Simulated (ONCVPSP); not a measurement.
**An ONCV potential for gallium, from input to tests**

Task: generate the file, and judge it by its errors in other configurations, its logarithmic derivatives, its ghosts and its cutoff.

The numbers are computed with ONCVPSP 4.0.1.1 (patched build) (PBEsol, scalar-relativistic, spin-unpolarised reference atom).

## 1. Settings

The settings as typed:

```
element                 : gallium (Ga, Z = 31)
type                    : optimised norm-conserving Vanderbilt (ONCV)
frozen core             : [Ne]
valence charge          : 21
reference configuration : 3s2 3p6 3d10 4s2 4p1
partial waves           : 3s+4s: rc 1.20 bohr, ncon 4, nbas 7, qcut 8.2 1/bohr, 3 projectors, debl 0.9 Ha; 3p+4p: rc 1.30 bohr, ncon 5, nbas 8, qcut 12.3 1/bohr, 2 projectors; 3d: rc 1.35 bohr, ncon 4, nbas 9, qcut 11.2 1/bohr, 2 projectors, debl 2.2 Ha
local potential         : polynomial inside 0.85 bohr (lpopt 2, dvloc0 0 Ha)
core correction         : polynomial model core, fcfact 0.5
```

## 2. Generation

File Ga.dat:

```
# ATOM AND REFERENCE CONFIGURATION
# atsym  z   nc   nv     iexc    psfile
  Ga 31.00    3    5  -116133      upf
#
#   n    l    f
    1    0    2.00
    2    0    2.00
    2    1    6.00
    3    0    2.00
    3    1    6.00
    3    2   10.00
    4    0    2.00
    4    1    1.00
#
# PSEUDOPOTENTIAL AND OPTIMIZATION
# lmax
    2
#
#   l,   rc,      ep,       ncon, nbas, qcut
    0    1.20    0.00    4    7    8.20
    1    1.30    0.00    5    8   12.30
    2    1.35    0.00    4    9   11.20
#
# LOCAL POTENTIAL
# lloc, lpopt,  rc(5),   dvloc0
    4    2    0.85    0.00
#
# VANDERBILT-KLEINMAN-BYLANDER PROJECTORs
# l, nproj, debl
    0    3    0.90
    1    2    3.90
    2    2    2.20
#
# MODEL CORE CHARGE
# icmod, fcfact, rcfact
    1    0.50    0.00
#
# LOG DERIVATIVE ANALYSIS
# epsh1, epsh2, depsh
   -7.00    5.00    0.04
#
# OUTPUT GRID
# rlmax, drl
    6.00    0.01
#
# TEST CONFIGURATIONS
# ncnf
    4
# nvcnf
#   n    l    f
    5
    3    0    2.00
    3    1    6.00
    3    2   10.00
    4    0    2.00
    4    1    0.00
#
    5
    3    0    2.00
    3    1    6.00
    3    2   10.00
    4    0    1.00
    4    1    0.00
#
    5
    3    0    2.00
    3    1    6.00
    3    2   10.00
    4    0    0.00
    4    1    0.00
#
    5
    3    0    2.00
    3    1    5.00
    3    2   10.00
    4    0    2.00
    4    1    1.00
#
```

Launch:

```console
$ oncvpsp.x < Ga.dat > Ga.out
```

What the program wrote to Ga.out (without the consistency checks and plot data):

```text
ONCVPSP  (Optimized Norm-Conservinng Vanderbilt PSeudopotential)
scalar-relativistic version 4.0.1.1, modified

#   n    l    f        energy (Ha)
    1    0    2.00    -3.7561965E+02
    2    0    2.00    -4.6348649E+01
    2    1    6.00    -4.0359209E+01
    3    0    2.00    -5.4307204E+00
    3    1    6.00    -3.6264969E+00
    3    2   10.00    -7.0419174E-01
    4    0    2.00    -3.2937413E-01
    4    1    1.00    -9.4479440E-02

Reference configufation results
  iterations    32
  all-electron total energy (Ha)   -1.94245904D+03

Begin loop to  construct optimized pseudo wave functions
and semi-local pseudopoentials for all angular momenta

   Wellstate for l =  0  n =  5
     eigenvalue =   0.5706
     asymptotic potential =   1.0706
     half-point radius =  4.3309

Calculating optimized projector #   1

 for l=   0

    Fraction of norm inside rc  0.971681
    Optimizing pswf for qcut=   8.20 a_B^-1,  ecut=  33.58 Ha
    Residual kinetic energy error=  4.31D-05 Ha

    Energy error per electron        Cutoff
         Ha          eV             Ha
         0.01000     0.27211       15.46
         0.00100     0.02721       19.17
         0.00010     0.00272       24.13
         0.00001     0.00027       79.41

Calculating optimized projector #   2

 for l=   0

    Fraction of norm inside rc  0.064413
    Optimizing pswf for qcut=   8.20 a_B^-1,  ecut=  33.58 Ha
    Residual kinetic energy error=  1.34D-04 Ha

    Energy error per electron        Cutoff
         Ha          eV             Ha
         0.01000     0.27211       11.57
         0.00100     0.02721       16.55
         0.00010     0.00272       35.71
         0.00001     0.00027      105.32

Calculating optimized projector #   3

 for l=   0

    Fraction of norm inside rc  0.045426
    Optimizing pswf for qcut=   8.20 a_B^-1,  ecut=  33.58 Ha
    Residual kinetic energy error=  1.16D-04 Ha

    Energy error per electron        Cutoff
         Ha          eV             Ha
         0.01000     0.27211       11.16
         0.00100     0.02721       16.22
         0.00010     0.00272       34.37
         0.00001     0.00027       67.66

Calculating optimized projector #   1

 for l=   1

    Fraction of norm inside rc  0.969791
    Optimizing pswf for qcut=  12.31 a_B^-1,  ecut=  75.71 Ha
    Residual kinetic energy error=  2.02D-07 Ha

    Energy error per electron        Cutoff
         Ha          eV             Ha
         0.01000     0.27211       41.43
         0.00100     0.02721       51.49
         0.00010     0.00272       59.83
         0.00001     0.00027       66.41

Calculating optimized projector #   2

 for l=   1

    Fraction of norm inside rc  0.029173
    Optimizing pswf for qcut=  12.31 a_B^-1,  ecut=  75.71 Ha
    Residual kinetic energy error=  4.05D-08 Ha

    Energy error per electron        Cutoff
         Ha          eV             Ha
         0.01000     0.27211       26.25
         0.00100     0.02721       39.01
         0.00010     0.00272       50.35
         0.00001     0.00027       59.54

   Wellstate for l =  2  n =  5
     eigenvalue =   1.4958
     asymptotic potential =   1.9958
     half-point radius =  4.0296

Calculating optimized projector #   1

 for l=   2

    Fraction of norm inside rc  0.887473
    Optimizing pswf for qcut=  11.19 a_B^-1,  ecut=  62.60 Ha
    Residual kinetic energy error=  2.70D-05 Ha

    Energy error per electron        Cutoff
         Ha          eV             Ha
         0.01000     0.27211       46.58
         0.00100     0.02721       53.41
         0.00010     0.00272       59.00
         0.00001     0.00027      111.63

Calculating optimized projector #   2

 for l=   2

    Fraction of norm inside rc  0.058232
    Optimizing pswf for qcut=  11.19 a_B^-1,  ecut=  62.60 Ha
    Residual kinetic energy error=  3.41D-05 Ha

    Energy error per electron        Cutoff
         Ha          eV             Ha
         0.01000     0.27211       42.63
         0.00100     0.02721       52.04
         0.00010     0.00272       59.22
         0.00001     0.00027       96.57

Construct Vanderbilt / Kleinmman-Bylander projectors

B matrix Hermiticity error, ll=   0
   1   2    7.5616E-04
   1   3   -7.2148E-04
   2   3    3.4009E-05

  Orthonormal projector coefficients  3.3875E+01  3.3350E+00 -8.0893E-01

B matrix Hermiticity error, ll=   1
   1   2    3.1099E-04

  Orthonormal projector coefficients -4.9608E+00 -7.9942E-01

B matrix Hermiticity error, ll=   2
   1   2   -2.3409E-04

  Orthonormal projector coefficients -1.1043E+01 -3.3181E+00

Model core correction analysis
  based on d2Exc/dn_idn_j

d2excae - all-electron derivatives

   -4.423966D-02   -4.144002D-02   -3.224714D-02   -1.893542D-03
   -7.779739D-04
   -4.145478D-02   -4.015627D-02   -3.168269D-02   -1.922340D-03
   -7.714337D-04
   -3.235919D-02   -3.180892D-02   -2.931638D-02   -2.031033D-03
   -6.784315D-04
   -2.210230D-03   -2.369331D-03   -2.716994D-03   -7.875122D-04
   -1.713677D-04
   -8.903565D-04   -9.329807D-04   -9.442132D-04   -2.347618D-04
   -5.716083D-05

d2excps - pseudofunction derivatives with no core correction

   -6.003715D-02   -4.549337D-02   -3.079577D-02   -3.332826D-03
   -1.076842D-03
   -4.550945D-02   -4.296850D-02   -3.281705D-02   -2.277979D-03
   -9.315564D-04
   -3.090746D-02   -3.294318D-02   -3.043683D-02   -1.708360D-03
   -6.143994D-04
   -3.650609D-03   -2.724910D-03   -2.394326D-03   -8.741031D-04
   -1.829182D-04
   -1.189276D-03   -1.093081D-03   -8.801830D-04   -2.463251D-04
   -6.130194D-05

rms 2nd derivative error    3.482732E-03

Polynomial model core charge

d2excps - pseudofunction derivatives with core correction

   -4.214167D-02   -3.979808D-02   -2.968623D-02   -2.026138D-03
   -8.691270D-04
   -3.981271D-02   -4.011260D-02   -3.214620D-02   -1.880748D-03
   -8.295228D-04
   -2.979801D-02   -3.227228D-02   -3.030565D-02   -1.631275D-03
   -5.895284D-04
   -2.342763D-03   -2.327658D-03   -2.317240D-03   -7.783580D-04
   -1.684456D-04
   -9.814874D-04   -9.910423D-04   -8.553119D-04   -2.318524D-04
   -5.768577D-05

rms 2nd derivative error    9.943739E-04

Pseudoatom total energy -249.411515

Diagnostic tests using Vanderbilt-Kleinman-Bylander pseudopotentials
  1 or more projectors used as specified by nproj input data

   l    rcore       rmatch      e in        delta e   norm test  slope test

   0   1.2062023   1.2428252  -5.4307204   0.0000129   1.0002865   1.0002553
   0   1.2062023   1.2428252  -0.3293741   0.0000082   1.0000499   1.0000366
   0   1.2062023   1.2428252   0.5706259   0.0000599   1.0003062   1.0003062

   1   1.3037487   1.3433333  -3.6264969  -0.0000337   1.0002848   1.0002681
   1   1.3037487   1.3433333  -0.0944794   0.0000041   1.0000404   1.0000435

   2   1.3513933   1.3924246  -0.7041917  -0.0000055   1.0001721   1.0001875
   2   1.3513933   1.3924246   1.4958083   0.0000394   1.0002466   1.0002466

 Testing for bound ghosts
   n   l    E NL Schr. Eq   E Basis Diag.   E Cutoff

   1   0       -5.430707       -5.430707    181.93
   2   0       -0.329366       -0.216278    181.93

   2   1       -3.626531       -3.626528    179.30
   3   1       -0.094475        0.086210    179.30

   3   2       -0.704197       -0.703691    243.08

 Testing for highly-localized positive-energy ghosts
       l    <radius>/rc     E Basis Diag.   E Cutoff

Test configuration 0

   n   l     f        eae           eps        diff
   1   0  2.0000 -375.61965393
   2   0  2.0000  -46.34864928
   2   1  6.0000  -40.35920948
   3   0  2.0000   -5.43072042   -5.43070749    1.29D-05
   3   1  6.0000   -3.62649692   -3.62653064   -3.37D-05
   3   2 10.0000   -0.70419174   -0.70419728   -5.54D-06
   4   0  2.0000   -0.32937413   -0.32936594    8.19D-06
   4   1  1.0000   -0.09447944   -0.09447531    4.13D-06

    Total energies and differences
      AE_ref= -1.94245904D+03  AE_tst= -1.94245904D+03  dif=  0.00D+00
      PS_ref= -2.49411515D+02  PS_tst= -2.49411515D+02  dif=  4.12D-12
      PSP excitation error= -4.12D-12

Test configuration 1

   n   l     f        eae           eps        diff
   1   0  2.0000 -375.92733777
   2   0  2.0000  -46.65355864
   2   1  6.0000  -40.66447422
   3   0  2.0000   -5.73608184   -5.73611661   -3.48D-05
   3   1  6.0000   -3.93199529   -3.93209240   -9.71D-05
   3   2 10.0000   -1.00907077   -1.00930726   -2.36D-04
   4   0  2.0000   -0.60131681   -0.60127564    4.12D-05

    Total energies and differences
      AE_ref= -1.94245904D+03  AE_tst= -1.94225032D+03  dif=  2.09D-01
      PS_ref= -2.49411515D+02  PS_tst= -2.49202770D+02  dif=  2.09D-01
      PSP excitation error= -1.70D-05

Test configuration 2

   n   l     f        eae           eps        diff
   1   0  2.0000 -376.37605627
   2   0  2.0000  -47.09223196
   2   1  6.0000  -41.10399110
   3   0  2.0000   -6.17882276   -6.18120431   -2.38D-03
   3   1  6.0000   -4.37474556   -4.37596659   -1.22D-03
   3   2 10.0000   -1.44746884   -1.44877320   -1.30D-03
   4   0  1.0000   -0.95668758   -0.95662286    6.47D-05

    Total energies and differences
      AE_ref= -1.94245904D+03  AE_tst= -1.94147356D+03  dif=  9.85D-01
      PS_ref= -2.49411515D+02  PS_tst= -2.48425990D+02  dif=  9.86D-01
      PSP excitation error= -4.30D-05

Test configuration 3

psatom: WARNING lschvkbb convergence error n,l,iter=   3   1   4
ea(ii),et,emin,emax -1.028595E-01 -1.131455E-01 -1.131455E-01 -1.131455E-01
run_config: WARNING for fully non-local PS atom, stg. 1
 WARNING no output for configuration 4

Test configuration 4

   n   l     f        eae           eps        diff
   1   0  2.0000 -376.54248108
   2   0  2.0000  -47.14642705
   2   1  6.0000  -41.17105247
   3   0  2.0000   -6.15185070   -6.18137458   -2.95D-02
   3   1  5.0000   -4.33986431   -4.35583346   -1.60D-02
   3   2 10.0000   -1.38249222   -1.37907198    3.42D-03
   4   0  2.0000   -0.71452405   -0.71555597   -1.03D-03
   4   1  1.0000   -0.41023072   -0.41045988   -2.29D-04

    Total energies and differences
      AE_ref= -1.94245904D+03  AE_tst= -1.93848881D+03  dif=  3.97D+00
      PS_ref= -2.49411515D+02  PS_tst= -2.45431887D+02  dif=  3.98D+00
      PSP excitation error= -9.40D-03
```

Run time: 6.9 s. Hardware: 1 thread of Neoverse-N1, shared host.

All-electron and pseudo partial waves u(r) = r·R(r), from the program's wave files:

```csv
r (bohr),3s AE,3s PS,3p AE,3p PS
0.068,-0.0772,0.2543,-0.5332,0.0509
0.135,-0.7231,0.4934,-0.6650,0.1912
0.202,-0.5407,0.7105,-0.2941,0.3971
0.270,0.0319,0.8991,0.2375,0.6381
0.338,0.6121,1.0482,0.7081,0.8740
0.405,1.0337,1.1524,1.0360,1.0696
0.473,1.2820,1.2135,1.2277,1.2088
0.540,1.3776,1.2314,1.3029,1.2789
0.608,1.3674,1.2113,1.2972,1.2855
0.675,1.2899,1.1593,1.2385,1.2393
0.742,1.1759,1.0824,1.1492,1.1567
0.810,1.0439,0.9861,1.0429,1.0514
0.878,0.9097,0.8791,0.9318,0.9381
0.945,0.7834,0.7699,0.8244,0.8278
1.013,0.6658,0.6614,0.7213,0.7227
1.080,0.5624,0.5615,0.6279,0.6282
1.148,0.4706,0.4704,0.5424,0.5423
1.215,0.3926,0.3925,0.4673,0.4672
1.283,0.3251,0.3251,0.4002,0.4001
1.350,0.2690,0.2689,0.3424,0.3423
1.418,0.2212,0.2211,0.2916,0.2915
1.485,0.1819,0.1819,0.2483,0.2482
1.553,0.1488,0.1487,0.2105,0.2104
1.620,0.1219,0.1218,0.1786,0.1786
1.688,0.0993,0.0992,0.1510,0.1509
1.755,0.0810,0.0810,0.1278,0.1278
```

Densities times 4π (e/bohr³); a dash where the program caps the true core:

```csv
r (bohr),pseudo valence,true core,model core
0.068,33.57,–,886.8
0.202,54.16,837.9,515.7
0.338,81.18,76.91,76.82
0.473,90.72,5.618,5.618
0.608,74.05,0.3843,0.3843
0.742,45.88,0.02645,0.02645
0.878,23.08,0.001772,0.001772
1.013,10.83,0.0001229,0.0001229
1.148,5.395,8.649e-06,8.649e-06
1.283,3.04,5.842e-07,5.842e-07
1.418,1.885,4.802e-08,4.802e-08
1.553,1.257,0,0
1.688,0.8918,0,0
```

## 3. The configuration tests of the same run

1 test gave no usable energy difference (3s2 3p6 3d10 4s0 4p0).

Excitation and ionisation energies from 3s2 3p6 3d10 4s2 4p1, with the error of the potential.

```tsv
valence configuration	charge	ΔE all-electron (eV)	error AE − PS (meV)
3s2 3p6 3d10 4s2 4p0	+1	5.680	-0.5
3s2 3p6 3d10 4s1 4p0	+2	26.816	-1.2
3s2 3p5 3d10 4s2 4p1	+1	108.035	-256
```

## 4. Scattering by logarithmic derivatives

Taken from the files of the generation run. The phase is arctan(r·R′/R) of the radial function R, unwrapped, with energies in Ha. A pole is an energy at which the radial function vanishes at the test radius. The pseudo phase is shifted by a multiple of π to meet the all-electron one at the reference energy. Levels narrower than the energy grid can be missing from the poles. The last column is the largest difference on the grid between −0.5 and +0.5 Ha.

```tsv
channel	radius (bohr)	reference (Ha)	poles AE	poles PS	window around the reference with phases within 0.05 rad (Ha)	largest difference near zero (rad)
s	1.22	-0.33	-4.98	-4.98	the whole range	0.000
p	1.32	-0.09	-3.27	-3.27	the whole range	0.000
d	1.37	-0.70	-0.21	-0.21	the whole range	0.000
```

Phases (rad) along the scan:

```csv
E (Ha),d AE,d PS,p AE,p PS
-6.96,1.327,1.327,1.261,1.261
-6.32,1.312,1.312,1.224,1.224
-5.68,1.293,1.293,1.165,1.165
-5.04,1.270,1.270,1.048,1.048
-4.40,1.240,1.240,0.637,0.637
-3.76,1.199,1.199,-1.148,-1.148
-3.12,1.137,1.137,-1.629,-1.629
-2.48,1.030,1.030,-1.775,-1.775
-1.84,0.781,0.781,-1.873,-1.873
-1.20,-0.183,-0.183,-1.971,-1.971
-0.56,-1.352,-1.352,-2.095,-2.095
0.08,-1.684,-1.684,-2.283,-2.283
0.72,-1.873,-1.873,-2.602,-2.602
1.36,-2.076,-2.076,-3.125,-3.125
2.00,-2.404,-2.403,-3.691,-3.691
2.64,-3.021,-3.019,-4.063,-4.062
3.28,-3.737,-3.733,-4.273,-4.273
3.92,-4.143,-4.138,-4.400,-4.400
4.56,-4.346,-4.341,-4.484,-4.484
```

## 5. Convergence and ghost test

From the same output: the cutoffs (Ha) at which the residual kinetic energy of the hardest occupied pseudo-wave falls to 1 and 0.1 mHa per electron are 53 Ha and 60 Ha.

The program's own ghost test: no bound ghost flagged; no localised positive-energy state flagged.

Cutoff (Ha) at which the first wave of each channel reaches a given error (Ha per electron):

```csv
error,s,p,d
1.0e-02,15.5,41.4,46.6
3.2e-03,17.4,46.4,50.2
1.0e-03,19.2,51.5,53.4
3.2e-04,21.0,55.7,56.3
1.0e-04,24.1,59.8,59.0
3.2e-05,45.2,63.4,63.5
1.0e-05,79.4,66.4,111.6
```

## 6. Summary of results

| quantity | value |
| --- | --- |
| cutoffs for 1 and 0.1 mHa per electron, occupied waves | 53 Ha and 60 Ha |
| bound ghosts | none found |
| GHOST(+) flags | none at low energy |
| largest test error (AE − PS) | -256 meV, for 3s2 3p5 3d10 4s2 4p1 (1 test unsolved) |
| largest phase difference near zero energy, channels read | 0.000 rad |
| rms error of d²Exc/dn², without and with the model core | 3.48 and 0.99 mHa |

The worst unpolarised test, 3s2 3p5 3d10 4s2 4p1, is off by 256 meV on 108.0 eV; by total energies transferability rates as fair for so large an energy. That test lies far up in energy; among those under 40 eV, nearer to bonding, the largest error is 1.2 meV. Of the tests 1 gave no usable energy difference, which is a warning in itself. The potential is hard: the looser tolerance needs 53 Ha. The program's ghost test flags no bound state. Near zero energy the phases of the channels with partial waves agree within 0.001 rad.
